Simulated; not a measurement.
**Mo3Ir: from a guess to a relaxed structure**

The task: take a trial cell of Mo3Ir to zero force and stress.

Program: an electronic-structure code. Level of theory: DFT PBE, scalar-relativistic, plane waves, PAW. These are calculated values, not measurements.

## (1) The starting structure

It takes space group P6/mmm (No. 191, hexagonal). Conventional cell: a = 4.069 Å, b = 4.069 Å, c = 5.056 Å, α = 90.00°, β = 90.00°, γ = 120.00°. Around Mo (site symmetry -6m2) lie 6 Mo at 2.35 Å. Around Mo (site symmetry 6/mmm) lie 6 Mo at 2.35 Å and 2 Ir at 2.53 Å. Around Ir (site symmetry 6/mmm) lie 2 Mo at 2.53 Å.

Structure file:

```
CELL_PARAMETERS angstrom
4.06903 0.00000 0.00000
-2.03452 3.52389 0.00000
0.00000 0.00000 5.05648
ATOMIC_POSITIONS crystal
Mo 0.33333 0.66667 0.50000
Mo 0.66667 0.33333 0.50000
Mo 0.00000 0.00000 0.50000
Ir 0.00000 0.00000 0.00000
```

A structure generator made this guess: random cell by space group and Wyckoff sites (P6/mmm, No. 191). Lengths come from tabulated atomic sizes and are only a guess.

## (2) A first look at the guess

Input file input.yaml:

```yaml
crystal:
  lattice:
    - [4.06903489, 0.0, 0.0]
    - [-2.03451745, 3.52388759, 0.0]
    - [0.0, 0.0, 5.05647782]
  atoms:
    - { symbol: Mo, position: [0.33333333, 0.66666667, 0.5] }
    - { symbol: Mo, position: [0.66666667, 0.33333333, 0.5] }
    - { symbol: Mo, position: [0.0, 0.0, 0.5] }
    - { symbol: Ir, position: [0.0, 0.0, 0.0] }
basis:
  ecutwfc: 420
kpoints:
  mp_grid: { grid: [6, 6, 4] }
hamiltonian:
  xc: pbe
scf:
  occupations: { method: gaussian, width: 0.1 }
  lower_state_search: "off"
output:
  forces: true
  stress: true
  eigenvalues: true
```

Command:

```console
$ dft run input.yaml --threads 1 --pin off --max-ram 2560MiB --backend cpu --events-out ev --progress --plain --runs-dir out
```

Log, cut to the lines that bear on the results:

```text
[...]
SCF converged after 8 iterations
Free energy (F): -26793.221522 eV
[...]
E sigma→0 (E₀):  -26793.213896 eV
Entropy (-TS):   -0.015251 eV (-3.813 meV/atom)
Fermi energy:    17.609822 eV
[...]
--- Forces (eV/Å), atoms counted from 1 ---
  atom   1  Mo    -0.00000000    -0.00000000     0.00000000
  atom   2  Mo     0.00000000     0.00000000     0.00000000
  atom   3  Mo     0.00000000    -0.00000000     0.00000000
  atom   4  Ir     0.00000000    -0.00000000     0.00000000
[...]
--- Stress (GPa, compression-positive) ---
       72.857968      -0.000000       0.000000
       -0.000000      72.857968       0.000000
        0.000000       0.000000     -11.139920
  P = ⅓ Tr σ = 44.8587 GPa (448.587 kbar)
--- Band table (eV; the first three rows and the last of 21) ---
[...]
```

Wall time 2 s (1 thread of Intel Xeon Platinum 8488C (Sapphire Rapids), shared host); peak memory 0.38 GiB.

The probe gives pressure 44.9 GPa, largest force 0.00 eV/Å, gap on this mesh none (metal). A cheap, loose relaxation comes first.

## (3) Rough relaxation on the coarse mesh

input.yaml: that of step 2 with these lines changed.

```diff
@@ -23 +23,6 @@
   eigenvalues: true
+relax:
+  adjacent_minimum: "off"
+  f_tol: 0.04
+  max_steps: 70
+  cell: { stress_tol: 0.4 }
```

Command:

```console
$ dft run input.yaml --threads 1 --pin off --max-ram 2560MiB --backend cpu --events-out ev --progress --plain --runs-dir out
```

Log:

```text
Warning: RAYON_NUM_THREADS=1 ignored (pool sized by the plan → 1); use --threads N
Engine: dft, x86_64-unknown-linux-gnu
Pseudopotentials: kind: paw
Pseudopotential: Mo, paw, valence charge 14, recommended cutoff 420 eV (normal), Mo.paw
Pseudopotential: Ir, paw, valence charge 17, recommended cutoff 420 eV (normal), Ir.paw
Functional definition: PBE
  parameter kappa = 0.804
  parameter beta = 0.06672455060314922
  exchange = pbe_x(kappa = kappa, mu = beta*pi^2/3)
  correlation = pbe_c(beta = beta)
Crystal: 4 atoms, lattice volume = 72.504 Å³
Basis set: ecut = 420 eV, 1397 PW (Γ), exchange–correlation on 60×60×72 points (8 copies of the dense FFT grid, shifted against one another)
Bands: 36, of which v1, the nominal top of the filled ones, is band 30 counted from 1 (29 counted from 0)
Symmetry: 24 space group operations
Space group: P6/mmm (ITA 191), of the structure as read, at distance tolerance 4.2e-5 Å
k-points: 21 of 144
Non-local potential: Mo, projectors of the file, l = 0: 3, l = 1: 2, l = 2: 2, l = 3: 1
Non-local potential: Ir, projectors of the file, l = 0: 3, l = 1: 2, l = 2: 2, l = 3: 1
PAW form: soft (Blöchl's): semilocal exchange-correlation on the pseudo side does not see the compensation charge
PAW one-centre angular grid: Mo, 590 points (default); XC on 64 Gauss nodes
PAW one-centre angular grid: Ir, 590 points (default); XC on 64 Gauss nodes
Initial density: superposition of atomic densities (neutral atoms: chi_scale 0, normalization atom), corrected by the library's trained network
Initial wavefunctions: pseudopotential atomic-orbital guess
Functional: x = pbe(κ = 0.804, μ = 0.2195149727645171), c = pbe(β = 0.06672455060314922)
SCF iter   1: F=—  HF=-26793.239000 eV  |F-HF|=—  |Δ(HF+E_count)|=         —  Δρ=1.54e-2  dr2=1.32e-1  ethr=1.77e-3  ⟨swp⟩=6.0  Hψ=2817  notcnv=0
preconditioner: auto → Kerker (q_TF=auto, 2.636 Å⁻¹)  [metal: Δε(μ)=0.063 eV  Ē_g=4.644 eV  σ=0.100 eV  W_gap=0.33  n_scr=22 (ndim 8)  ℏωp=22.7 eV  f_vac=0.004  D(μ)=3.23/eV (n_scr^D=22)]
SCF iter   2: F=—  HF=-26793.227617 eV  |F-HF|=—  |Δ(HF+E_count)|=   1.14e-2  Δρ=8.21e-3  dr2=3.79e-2  ethr=2.24e-4  ⟨swp⟩=1.0  Hψ=925  notcnv=0
SCF iter   3: F=—  HF=-26793.221597 eV  |F-HF|=—  |Δ(HF+E_count)|=   6.02e-3  Δρ=1.35e-3  dr2=1.81e-3  ethr=6.42e-5  ⟨swp⟩=2.2  Hψ=957  notcnv=0
SCF iter   4: F=—  HF=-26793.221505 eV  |F-HF|=—  |Δ(HF+E_count)|=   9.24e-5  Δρ=3.90e-4  dr2=1.26e-4  ethr=3.07e-6  ⟨swp⟩=2.2  Hψ=1053  notcnv=0
SCF iter   5: F=—  HF=-26793.221523 eV  |F-HF|=—  |Δ(HF+E_count)|=   1.81e-5  Δρ=9.10e-5  dr2=7.09e-6  ethr=2.13e-7  ⟨swp⟩=2.0  Hψ=1006  notcnv=0
SCF iter   6: F=—  HF=-26793.221521 eV  |F-HF|=—  |Δ(HF+E_count)|=   1.28e-6  Δρ=3.02e-5  dr2=1.06e-6  ethr=1.20e-8  ⟨swp⟩=2.0  Hψ=986  notcnv=0  defer=2
SCF iter   7: F=—  HF=-26793.221522 eV  |F-HF|=—  |Δ(HF+E_count)|=   3.66e-7  Δρ=9.02e-6  dr2=1.03e-7  ethr=1.80e-9  ⟨swp⟩=2.0  Hψ=955  notcnv=0  defer=2
SCF iter   8: F=-26793.221522 eV  HF=-26793.221522 eV  |F-HF|=7.93e-10  |Δ(HF+E_count)|=   3.43e-8  Δρ=2.17e-6  dr2=4.13e-9  ethr=1.69e-10  ⟨swp⟩=7.4  Hψ=2731  notcnv=0
SCF 1 converged in 8 iterations: F = -26793.221522 eV  dr2 = 4.13e-9
relax step   1: F+E_penalty+E_count = -26793.22152181 eV  Δ(F+E_penalty+E_count) = +0.000e0 eV  max|allowed force component| = 8.095e-17 eV/Å  Δτ_max = 0.0000 Å  P = +44.859 GPa  Ω = 72.504 Å³  (8 SCF iters, dr2 threshold 1.00e-7 eV, accepted)
Crystal: 4 atoms, lattice volume = 78.884 Å³
Basis set: ecut = 420 eV, 1511 PW (Γ), exchange–correlation on 60×60×72 points (8 copies of the dense FFT grid, shifted against one another)
Initial density: handed on by an earlier stage of this run
Initial wavefunctions: those handed on with the density
iter 1 solved again at ethr=8.43e-4 eV; its pass at ethr=3.10e-3 eV (dr2=4.97e-1 eV) is discarded
SCF iter   1: F=—  HF=-26795.637688 eV  |F-HF|=—  |Δ(HF+E_count)|=         —  Δρ=1.36e-2  dr2=4.98e-1  ethr=8.43e-4  ⟨swp⟩=1.0  Hψ=4022  notcnv=0
preconditioner: auto → Kerker (q_TF=auto, 2.599 Å⁻¹)  [metal: Δε(μ)=0.070 eV  Ē_g=4.205 eV  σ=0.100 eV  W_gap=0.38  n_scr=22 (ndim 8)  ℏωp=21.7 eV  f_vac=0.005  D(μ)=3.20/eV (n_scr^D=22)]
SCF iter   2: F=—  HF=-26795.605693 eV  |F-HF|=—  |Δ(HF+E_count)|=   3.20e-2  Δρ=6.96e-3  dr2=1.51e-1  ethr=8.43e-4  ⟨swp⟩=1.0  Hψ=756  notcnv=0
preconditioner: auto → Resta (q_TF=auto, 2.599 Å⁻¹)  ε∞=28.0  [insulator: Δε(μ)=0.152 eV  Ē_g=4.179 eV  σ=0.100 eV  W_gap=0.54  n_scr=22 (ndim 8)  ℏωp=21.7 eV  f_vac=0.007  D(μ)=3.47/eV (n_scr^D=22)  ε∞_Penn≈28.0]
SCF iter   3: F=—  HF=-26795.587515 eV  |F-HF|=—  |Δ(HF+E_count)|=   1.82e-2  Δρ=1.35e-3  dr2=2.71e-3  ethr=2.55e-4  ⟨swp⟩=1.5  Hψ=768  notcnv=0
SCF iter   4: F=—  HF=-26795.586781 eV  |F-HF|=—  |Δ(HF+E_count)|=   7.33e-4  Δρ=4.76e-4  dr2=6.37e-4  ethr=4.59e-6  ⟨swp⟩=2.4  Hψ=1227  notcnv=0
SCF iter   5: F=—  HF=-26795.586720 eV  |F-HF|=—  |Δ(HF+E_count)|=   6.10e-5  Δρ=2.84e-4  dr2=1.55e-4  ethr=1.08e-6  ⟨swp⟩=2.0  Hψ=961  notcnv=0
SCF iter   6: F=—  HF=-26795.586711 eV  |F-HF|=—  |Δ(HF+E_count)|=   9.46e-6  Δρ=5.68e-5  dr2=3.94e-6  ethr=2.63e-7  ⟨swp⟩=1.5  Hψ=760  notcnv=0
SCF iter   7: F=-26795.586712 eV  HF=-26795.586712 eV  |F-HF|=1.49e-8  |Δ(HF+E_count)|=   9.17e-7  Δρ=1.29e-5  dr2=2.19e-7  ethr=6.78e-10  ⟨swp⟩=8.1  Hψ=3254  notcnv=0
SCF 2 converged in 7 iterations: F = -26795.586712 eV  dr2 = 2.19e-7
relax step   2: F+E_penalty+E_count = -26795.58671166 eV  Δ(F+E_penalty+E_count) = -2.365e0 eV  max|allowed force component| = 9.252e-18 eV/Å  Δτ_max = 0.0000 Å  P = +17.850 GPa  Ω = 78.884 Å³  energy of the carried Pulay correction = -1.769e-3 eV  (7 SCF iters, dr2 threshold 4.00e-7 eV, accepted)
Crystal: 4 atoms, lattice volume = 80.292 Å³
Basis set: ecut = 420 eV, 1557 PW (Γ), exchange–correlation on 60×60×72 points (8 copies of the dense FFT grid, shifted against one another)
iter 1 solved again at ethr=2.60e-4 eV; its pass at ethr=3.10e-3 eV (dr2=1.53e-1 eV) is discarded
SCF iter   1: F=—  HF=-26796.536396 eV  |F-HF|=—  |Δ(HF+E_count)|=         —  Δρ=8.25e-3  dr2=1.54e-1  ethr=2.60e-4  ⟨swp⟩=1.0  Hψ=4037  notcnv=0
preconditioner: auto → Kerker (q_TF=auto, 2.592 Å⁻¹)  [metal: Δε(μ)=0.052 eV  Ē_g=4.077 eV  σ=0.100 eV  W_gap=0.28  n_scr=20 (ndim 8)  ℏωp=21.5 eV  f_vac=0.002  D(μ)=3.33/eV (n_scr^D=22)]
SCF iter   2: F=—  HF=-26796.529115 eV  |F-HF|=—  |Δ(HF+E_count)|=   7.28e-3  Δρ=4.57e-3  dr2=4.71e-2  ethr=2.60e-4  ⟨swp⟩=1.0  Hψ=756  notcnv=0
SCF iter   3: F=—  HF=-26796.524929 eV  |F-HF|=—  |Δ(HF+E_count)|=   4.19e-3  Δρ=6.33e-4  dr2=4.93e-4  ethr=7.98e-5  ⟨swp⟩=1.3  Hψ=769  notcnv=0
SCF iter   4: F=—  HF=-26796.524922 eV  |F-HF|=—  |Δ(HF+E_count)|=   7.48e-6  Δρ=1.32e-4  dr2=2.26e-5  ethr=8.36e-7  ⟨swp⟩=2.0  Hψ=1081  notcnv=0
SCF iter   5: F=—  HF=-26796.524939 eV  |F-HF|=—  |Δ(HF+E_count)|=   1.73e-5  Δρ=5.40e-5  dr2=3.97e-6  ethr=3.83e-8  ⟨swp⟩=2.0  Hψ=934  notcnv=0
SCF iter   6: F=—  HF=-26796.524939 eV  |F-HF|=—  |Δ(HF+E_count)|=   2.56e-8  Δρ=1.68e-5  dr2=5.79e-7  ethr=6.73e-9  ⟨swp⟩=2.0  Hψ=938  notcnv=0
SCF iter   7: F=-26796.524939 eV  HF=-26796.524939 eV  |F-HF|=5.39e-9  |Δ(HF+E_count)|=   1.04e-8  Δρ=5.77e-6  dr2=4.37e-8  ethr=6.78e-10  ⟨swp⟩=5.4  Hψ=2651  notcnv=0
SCF 3 converged in 7 iterations: F = -26796.524939 eV  dr2 = 4.37e-8
relax step   3: F+E_penalty+E_count = -26796.52493910 eV  Δ(F+E_penalty+E_count) = -9.382e-1 eV  max|allowed force component| = 6.939e-18 eV/Å  Δτ_max = 0.0000 Å  P = +10.090 GPa  Ω = 80.292 Å³  energy of the carried Pulay correction = -1.938e-3 eV  (7 SCF iters, dr2 threshold 4.00e-7 eV, accepted)
[... 11 lines left out ...]
relax step   4: F+E_penalty+E_count = -26796.71389011 eV  Δ(F+E_penalty+E_count) = -1.890e-1 eV  max|allowed force component| = 3.932e-17 eV/Å  Δτ_max = 0.0000 Å  P = +1.353 GPa  Ω = 84.132 Å³  energy of the carried Pulay correction = -2.933e-3 eV  (6 SCF iters, dr2 threshold 4.00e-7 eV, accepted)
[... 12 lines left out ...]
relax step   5: F+E_penalty+E_count = -26796.72001885 eV  Δ(F+E_penalty+E_count) = -6.129e-3 eV  max|allowed force component| = 2.429e-17 eV/Å  Δτ_max = 0.0000 Å  P = +0.247 GPa  Ω = 84.658 Å³  energy of the carried Pulay correction = -3.052e-3 eV  (6 SCF iters, dr2 threshold 4.00e-7 eV, accepted)
[... 12 lines left out ...]
relax step   6: F+E_penalty+E_count = -26796.73411681 eV  Δ(F+E_penalty+E_count) = -1.410e-2 eV  max|allowed force component| = 2.544e-17 eV/Å  Δτ_max = 0.0000 Å  P = +0.625 GPa  Ω = 84.658 Å³  stress off target by 7.71e-1 GPa  SCF on the basis re-selected at this cell (its energy is not comparable with the rows above)  (6 SCF iters)
[... 14 lines left out ...]
relax step   7: F+E_penalty+E_count = -26796.73479618 eV  Δ(F+E_penalty+E_count) = -6.794e-4 eV  max|allowed force component| = 4.684e-17 eV/Å  Δτ_max = 0.0000 Å  P = +0.024 GPa  Ω = 84.988 Å³  energy of the carried Pulay correction = -7.508e-5 eV  (6 SCF iters, dr2 threshold 4.00e-7 eV, accepted)
iter 1 solved again at ethr=1.36e-7 eV; its pass at ethr=3.10e-3 eV (dr2=8.05e-5 eV) is discarded
SCF iter   1: F=—  HF=-26796.734797 eV  |F-HF|=—  |Δ(HF+E_count)|=         —  Δρ=8.06e-5  dr2=1.26e-7  ethr=1.36e-7  ⟨swp⟩=3.9  Hψ=4886  notcnv=0
preconditioner: auto → Kerker (q_TF=auto, 2.567 Å⁻¹)  [metal: Δε(μ)=0.028 eV  Ē_g=3.784 eV  σ=0.100 eV  W_gap=0.16  n_scr=20 (ndim 8)  ℏωp=20.9 eV  f_vac=0.005  D(μ)=3.17/eV (n_scr^D=20)]
SCF iter   2: F=—  HF=-26796.734873 eV  |F-HF|=—  |Δ(HF+E_count)|=   7.57e-5  Δρ=4.09e-5  dr2=3.24e-8  ethr=2.13e-10  ⟨swp⟩=2.2  Hψ=1316  notcnv=0
iter 3 did not close the SCF: its close was put off for the readings that it lacked (scf_convergence_deferred on its scf_iter line)
SCF iter   3: F=-26796.734885 eV  HF=-26796.734885 eV  |F-HF|=5.97e-10  |Δ(HF+E_count)|=   1.19e-5  Δρ=4.97e-7  dr2=1.13e-10  ethr=5.49e-11  ⟨swp⟩=1.0  Hψ=756  notcnv=0
iter 4 did not close the SCF: its close was put off for the readings that it lacked (scf_convergence_deferred on its scf_iter line)
SCF iter   4: F=-26796.734885 eV  HF=-26796.734885 eV  |F-HF|=2.91e-11  |Δ(HF+E_count)|=  5.78e-10  Δρ=1.80e-7  dr2=3.33e-11  ethr=1.00e-12  ⟨swp⟩=2.0  Hψ=880  notcnv=0
iter 5 did not close the SCF: its close was put off for the readings that it lacked (scf_convergence_deferred on its scf_iter line)
SCF iter   5: F=-26796.734885 eV  HF=-26796.734885 eV  |F-HF|=7.28e-12  |Δ(HF+E_count)|=  2.18e-11  Δρ=5.79e-8  dr2=6.11e-12  ethr=1.00e-12  ⟨swp⟩=1.0  Hψ=756  notcnv=0
iter 6 did not close the SCF: its close was put off for the readings that it lacked (scf_convergence_deferred on its scf_iter line)
SCF iter   6: F=-26796.734885 eV  HF=-26796.734885 eV  |F-HF|=7.28e-12  |Δ(HF+E_count)|=  3.64e-12  Δρ=2.58e-8  dr2=3.40e-13  ethr=1.00e-12  ⟨swp⟩=1.0  Hψ=756  notcnv=0
SCF iter   7: F=-26796.734885 eV  HF=-26796.734885 eV  |F-HF|=1.09e-11  |Δ(HF+E_count)|=  3.64e-12  Δρ=5.34e-9  dr2=3.51e-14  ethr=1.00e-12  ⟨swp⟩=1.2  Hψ=1620  notcnv=0
SCF 8 converged in 7 iterations: F = -26796.734885 eV  dr2 = 3.51e-14
relax step   8: F+E_penalty+E_count = -26796.73488453 eV  Δ(F+E_penalty+E_count) = -8.835e-5 eV  max|allowed force component| = 5.378e-17 eV/Å  Δτ_max = 0.0000 Å  P = +0.022 GPa  Ω = 84.988 Å³  stress off target by 3.19e-2 GPa  SCF on the basis re-selected at this cell (its energy is not comparable with the rows above)  (7 SCF iters)
basis re-selected at this cell: Δ(F+E_penalty+E_count) = -8.835e-5 eV, ΔP = -0.002 GPa vs the last step (what re-selecting the basis moved, of the pressure what is left beyond the Pulay correction that the steps carried, after the strain that the cell walked since its last selection, with what the two solves' SCF thresholds leave and, on support functions, any second-order correction that the steps lacked; it is no measure of the basis error at this ecutwfc). This SCF's stress stands 3.19e-2 GPa from its target on what of the cell is left free (relax.cell.stress_tol is 4.00e-1 GPa) and its largest allowed force component is 5.38e-17 eV/Å (relax.f_tol is 4.00e-2 eV/Å): within both
SCF converged after 7 iterations
Free energy (F): -26796.734885 eV
Harris-Foulkes:  -26796.734885 eV  (|F-HF|=1.09e-11)
Internal energy: -26796.719047 eV  (E = F + TS)
E sigma→0 (E₀):  -26796.726966 eV
Entropy (-TS):   -0.015838 eV (-3.959 meV/atom)
Fermi energy:    14.488610 eV
--- Per-component energies (eV) ---
  E_band       = -683.578079
  E_kinetic    = 1945.748935
  E_local      = -5684.348483  (includes V_loc(G=0)·N_el)
  E_nonlocal   = 509.495462
  E_hartree    = 2096.361028
  E_xc         = -812.691887
  E_vxc        = -979.241077  (∫ρ·V_xc dr)
  E_paw        = -18830.114945  (= ΣΔE_a)
  E_vpaw       = -667.955187  (= ΣTr[D̂ρ^β])
  E_aug_tail   = 0.000203  (compensation charges beyond the density's cutoff)
  E_ewald      = -6021.169360
  E_smearing   = -0.015838  (= −TS)
  E_closure    = 0.000000  (closes the sum)
  Σ components = -26796.734885   (vs F -26796.734885, Δ=0.00e0)
--- Forces (eV/Å), atoms counted from 1 ---
  atom   1  Mo     0.00000000    -0.00000000     0.00000000
  atom   2  Mo    -0.00000000     0.00000000    -0.00000000
  atom   3  Mo    -0.00000000    -0.00000000     0.00000000
  atom   4  Ir     0.00000000     0.00000000     0.00000000
  max |Σ_I F_I| component: 9.25e-18 eV/Å
--- Stress (GPa, compression-positive) ---
        0.031883      -0.000000      -0.000000
       -0.000000       0.031883      -0.000000
       -0.000000      -0.000000       0.001048
  P = ⅓ Tr σ = 0.0216 GPa (0.216 kbar)
--- Band table (eV; the first three rows and the last of 21) ---
  k-point 0: bands = ["-77.0478", "-46.7051", "-46.3658", "-46.2028", "-34.4872", "-33.7268", "-33.7268", "-21.0118", "-21.0118", "-20.9030", "-20.9028", "-20.9028", "-20.6031", "-20.4856", "-19.6116", "-19.6116", "8.1745", "9.2690", "10.3072", "10.3072", "11.3721", "12.5063", "12.5063", "12.9198", "12.9198", "13.3049", "13.3049", "13.7827", "13.7827", "14.3417", "14.3417", "15.3498", "15.6733", "15.6733", "16.0886", "16.8977"]
  k-point 1: bands = ["-77.0477", "-46.7060", "-46.3658", "-46.2069", "-34.4568", "-33.7266", "-33.7266", "-21.0117", "-21.0117", "-20.9234", "-20.9042", "-20.9042", "-20.6036", "-20.5492", "-19.6122", "-19.6122", "8.7501", "9.9442", "10.8000", "10.8000", "11.4643", "12.1835", "12.1835", "13.1390", "13.1390", "13.2650", "13.2650", "13.8045", "13.8045", "14.3194", "14.3194", "14.4999", "14.9423", "14.9423", "15.5545", "16.8427"]
  k-point 2: bands = ["-77.0476", "-46.7068", "-46.3658", "-46.2111", "-34.4263", "-33.7264", "-33.7264", "-21.0116", "-21.0116", "-20.9511", "-20.9055", "-20.9055", "-20.6052", "-20.6040", "-19.6127", "-19.6127", "9.2137", "11.0331", "11.8576", "11.8576", "11.9985", "11.9985", "12.3479", "12.3479", "12.5665", "12.7018", "13.4649", "13.4649", "13.8518", "13.8518", "14.2699", "14.2699", "14.2778", "14.2778", "15.2525", "15.7842"]
  k-point 20: bands = ["-77.0476", "-46.4979", "-46.4979", "-46.2961", "-34.4262", "-33.7268", "-33.7268", "-21.1154", "-21.0394", "-21.0394", "-20.7276", "-20.7188", "-20.7188", "-20.0102", "-19.9120", "-19.9120", "10.2846", "10.2846", "10.2878", "10.9716", "11.3684", "11.3684", "11.8762", "11.8762", "12.7347", "13.2335", "13.2335", "13.8645", "14.9193", "14.9193", "15.4936", "15.7507", "16.2216", "16.2216", "16.3602", "16.9438"]
--- Relaxed structure (6 steps of the walk, 6 accepted, 2 SCFs on fresh bases) ---
  F+E_penalty+E_count = -26796.73488453 eV   max|allowed force component| = 5.378e-17 eV/Å   (the final SCF, on the basis selected at the relaxed cell)
  cell:  # Å, volume = 84.9879 Å³
    - [4.546467815699103, 3.22546315167409e-9, 0.0]
    - [-2.273233910642884, 3.9373566242710383, 0.0]
    - [0.0, 0.0, 4.747646127363829]
  atoms:
    - { symbol: Mo, position: [0.3333333333333333, 0.6666666666666665, 0.5] }
    - { symbol: Mo, position: [0.6666666666666667, 0.3333333333333333, 0.5] }
    - { symbol: Mo, position: [2.3294096193396496e-34, 4.059165293407855e-34, 0.5] }
    - { symbol: Ir, position: [-1.2632522271580416e-34, -6.831694736326564e-35, 0.0] }
```

It took 18 s on 1 thread of Intel Xeon Platinum 8488C (Sapphire Rapids), shared host; peak memory 0.42 GiB.

The steps of the relaxation:

| step | energy from step 1 (eV/cell) | largest force component (eV/Å) | pressure (GPa) | volume (Å³) |
| --- | --- | --- | --- | --- |
| 1 | 0.0000 | 0.0000 | 44.86 | 72.50 |
| 2 | -2.3652 | 0.0000 | 17.85 | 78.88 |
| 3 | -3.3034 | 0.0000 | 10.09 | 80.29 |
| 4 | -3.4924 | 0.0000 | 1.35 | 84.13 |
| 5 | -3.4985 | 0.0000 | 0.25 | 84.66 |
| 6 | -3.5126 | 0.0000 | 0.62 | 84.66 |
| 7 | -3.5133 | 0.0000 | 0.02 | 84.99 |
| 8 | -3.5134 | 0.0000 | 0.02 | 84.99 |

Step 1 is the start. Steps 6, 8 each repeat the geometry before them on a plane-wave basis chosen anew, so the energy can jump there without any move.

|  | before | after | change |
| --- | --- | --- | --- |
| a (Å) | 4.069 | 4.546 | +11.7 % |
| b (Å) | 4.069 | 4.546 | +11.7 % |
| c (Å) | 5.056 | 4.748 | -6.1 % |
| volume (Å³/atom) | 18.13 | 21.25 | +17.2 % |
| shortest distance (Å) | 2.349 | 2.374 | +1.0 % |
| space group (0.01 Å) | P6/mmm | P6/mmm | same |

The run keeps the 24 symmetry operations of the start, so it could not have lowered the symmetry.

[end of part 1 of 2]
